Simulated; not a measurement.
# CuSiO3: the cost of one run

Program: an electronic-structure code. Level of theory: DFT PBE+U (U_eff = 4 eV on Cu 3d), scalar-relativistic, plane waves, PAW. These are calculated values, not measurements.

The runs add the D3(BJ) dispersion term to the functional named.

## Step 1: Starting point

The structure is orthorhombic, space group Pmma (No. 51). Conventional cell: a = 8.958 Å, b = 2.860 Å, c = 4.918 Å, α = 90.00°, β = 90.00°, γ = 90.00°. Around Si (site symmetry mm2) lie 4 O at 1.64 to 1.67 Å. Cu (site symmetry 2/m) is surrounded by 4 O at 1.93 Å. O (site symmetry m) has 1 Si at 1.64 Å and 2 Cu at 1.93 Å as nearest neighbours. O (site symmetry mm2) has 2 Si at 1.67 Å as nearest neighbours.

Coordinates:

```cif
data_structure
_symmetry_space_group_name_H-M 'Pmma'
_symmetry_Int_Tables_number 51
_cell_length_a 8.9581
_cell_length_b 2.8603
_cell_length_c 4.9182
_cell_angle_alpha 90.000
_cell_angle_beta 90.000
_cell_angle_gamma 90.000
_cell_volume 126.02
loop_
_atom_site_label
_atom_site_type_symbol
_atom_site_symmetry_multiplicity
_atom_site_Wyckoff_symbol
_atom_site_fract_x
_atom_site_fract_y
_atom_site_fract_z
_atom_site_occupancy
Si1 Si 2 f 0.75000 0.50000 0.87786 1
Cu1 Cu 2 c 0.50000 0.00000 0.50000 1
O1 O 4 j 0.59725 0.50000 0.69566 1
O2 O 2 e 0.25000 0.00000 0.94523 1
```

Starting moments: Cu 1.00 μB.

## Step 2: First run, at the start cell

Contents of input.yaml:

```yaml
crystal:
  lattice:
    - [8.958139, 0.0, 0.0]
    - [0.0, 2.860253, 0.0]
    - [0.0, 0.0, 4.918236]
  atoms:
    - { symbol: Si, position: [0.75, 0.5, 0.877859] }
    - { symbol: Si, position: [0.25, 0.5, 0.122141] }
    - { symbol: Cu, position: [0.5, 0.0, 0.5], spin: 1.0 }
    - { symbol: Cu, position: [0.0, 0.0, 0.5], spin: 1.0 }
    - { symbol: O, position: [0.597254, 0.5, 0.695657] }
    - { symbol: O, position: [0.402746, 0.5, 0.304343] }
    - { symbol: O, position: [0.902746, 0.5, 0.695657] }
    - { symbol: O, position: [0.097254, 0.5, 0.304343] }
    - { symbol: O, position: [0.25, 0.0, 0.945232] }
    - { symbol: O, position: [0.75, 0.0, 0.054768] }
basis:
  ecutwfc: 420
  ecutrho_ratio: 4
kpoints:
  mp_grid: { grid: [2, 6, 4] }
hamiltonian:
  xc: pbe
  hubbard: { sites: [{ species: Cu, l: d, u_eff: 4.0 }] }
  dispersion: d3bj
  pseudopotentials: { kind: paw, frozen_core: stored }
scf:
  occupations: { method: gaussian, width: 0.05 }
output:
  forces: true
  stress: true
  eigenvalues: true
  populations: true
  hubbard: { sites: [{ species: Cu, l: d }] }
magnetization:
  spin_polarized: true
```

On the command line:

```
> dft run input.yaml --threads 4 --pin off --max-ram 10240MiB --backend cpu --events-out ev --progress --plain --runs-dir out
```

**Question.** How long does this run take on 4 threads of Intel Xeon Platinum 8375C at 2.90GHz (Ice Lake), shared host, and how much memory does it need?

About 16 s, with a peak of 0.77 GiB.
